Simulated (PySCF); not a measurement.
# O2Se (selenium dioxide): RPA/STO-6G

What is the vertical singlet–triplet gap of O2Se (selenium dioxide) at RPA/STO-6G? Input form: a Python script.

The results are computed with PySCF 2.14.0.

**1. The molecule**

The species is O2Se (3 atoms), typed as a singlet with charge 0. SMILES: `O=[Se]=O`. Geometry: a GFN2-xTB relaxation, a rough one for these elements and not checked as a minimum.

Bond lengths: O1–Se2 1.567 Å, Se2–O3 1.568 Å. Angles: O1–Se2–O3 109.3°.

**2. A single-point energy at RPA/STO-6G**

Contents of input.py:

```python
from pyscf import gto
from pyscf.gw.rpa import RPA

mol = gto.M(
    atom='''
O      0.852361    -2.324401     0.191618
Se    -1.011797    -0.132942    -0.512456
O      0.159436     2.457362     0.320838
''',
    verbose=3,
    max_memory=1860,
    basis='sto-6g',
    unit='bohr',
)

myscf = mol.RHF()
myscf.conv_tol = 1e-10
myscf.kernel()
if not myscf.converged:
    myscf = myscf.newton().run(myscf.mo_coeff, myscf.mo_occ)

rpa = RPA(myscf, frozen=11)
rpa.kernel()
e_exx = myscf.e_tot
e_final = e_exx + rpa.e_corr
print('E(%s) = %.9f' % ('RPA', e_final))
```

Launch:

```bash
$ OMP_NUM_THREADS=1 python input.py
```

The log of the run:

```text
converged SCF energy = -2536.53383273486

WARN: Even tempered Gaussians are generated as DF auxbasis for  Se O

E(RPA) = -2536.71258983179  E_corr = -0.179992812033403  E_hf = -2536.53259701975
E(RPA) = -2536.713825547
```

Wall time 1.5 s (1 thread of Arm Neoverse V2, shared host); peak memory 0.12 GiB.

**3. The triplet**

Contents of run.py:

```python
from pyscf import gto, scf
from pyscf.gw.urpa import URPA

molecule = gto.Mole()
molecule.atom = 'O 0.451050 -1.230020 0.101400; Se -0.535420 -0.070350 -0.271180; O 0.084370 1.300380 0.169780'
molecule.charge = 0
molecule.verbose = 3
molecule.spin = 2
molecule.max_memory = 1860
molecule.basis = 'sto-6g'
molecule.build()

mf = scf.UHF(molecule)
mf.conv_tol = 1e-10
mf.kernel()
if not mf.converged:
    mf = mf.newton().run(mf.mo_coeff, mf.mo_occ)

rpa = URPA(mf, frozen=11)
rpa.kernel()
e_exx = mf.e_tot
e_tot = e_exx + rpa.e_corr
print('Final energy', e_tot)
```

Launch:

```bash
$ OMP_NUM_THREADS=1 python run.py
```

The log of the run:

```text
WARN: HOMO -0.311655047398923 >= LUMO -0.501246082836926

converged SCF energy = -2536.532373544  <S^2> = 2.1089359  2S+1 = 3.0717656

WARN: Even tempered Gaussians are generated as DF auxbasis for  O Se

E(URPA) = -2536.66416064732  E_corr = -0.133279275777747  E_hf = -2536.53088137154
Final energy -2536.665652819776
```

It took 1.5 s on 1 thread of Arm Neoverse V2, shared host; peak memory 0.13 GiB.

**4. Summary of results**

Level: RPA/STO-6G, 11 core orbitals frozen.

```
                                                           quantity           value
                                              singlet: total energy  -2536.71383 Eh
                      singlet: dipole moment (Hartree–Fock density)          2.15 D
                       singlet: HOMO energy (Hartree–Fock orbitals)        -7.26 eV
                       singlet: LUMO energy (Hartree–Fock orbitals)         3.47 eV
                     singlet: HOMO–LUMO gap (Hartree–Fock orbitals)        10.72 eV
                          singlet: RPA correlation energy (valence)      -180.0 mEh
                                              triplet: total energy  -2536.66565 Eh
                      triplet: dipole moment (Hartree–Fock density)          1.23 D
triplet: HOMO energy (Hartree–Fock orbitals) (highest over α and β)        -6.76 eV
 triplet: LUMO energy (Hartree–Fock orbitals) (lowest over α and β)         4.44 eV
                          triplet: RPA correlation energy (valence)      -133.3 mEh
                                                      triplet: ⟨S²⟩           2.109
                   vertical energy of the triplet above the singlet        1.311 eV
```

In words: At this shape the triplet lies 1.31 eV (30 kcal/mol) above the singlet. Mulliken charges (singlet) of the mean-field density run from -0.45 on O1 to +0.90 on Se2. ⟨S²⟩ (triplet) is 2.11 where a pure triplet has 2.00: the reference is spin-contaminated. Mulliken charges (triplet) of the mean-field density run from -0.37 on O1 to +0.75 on Se2; they depend strongly on the basis.
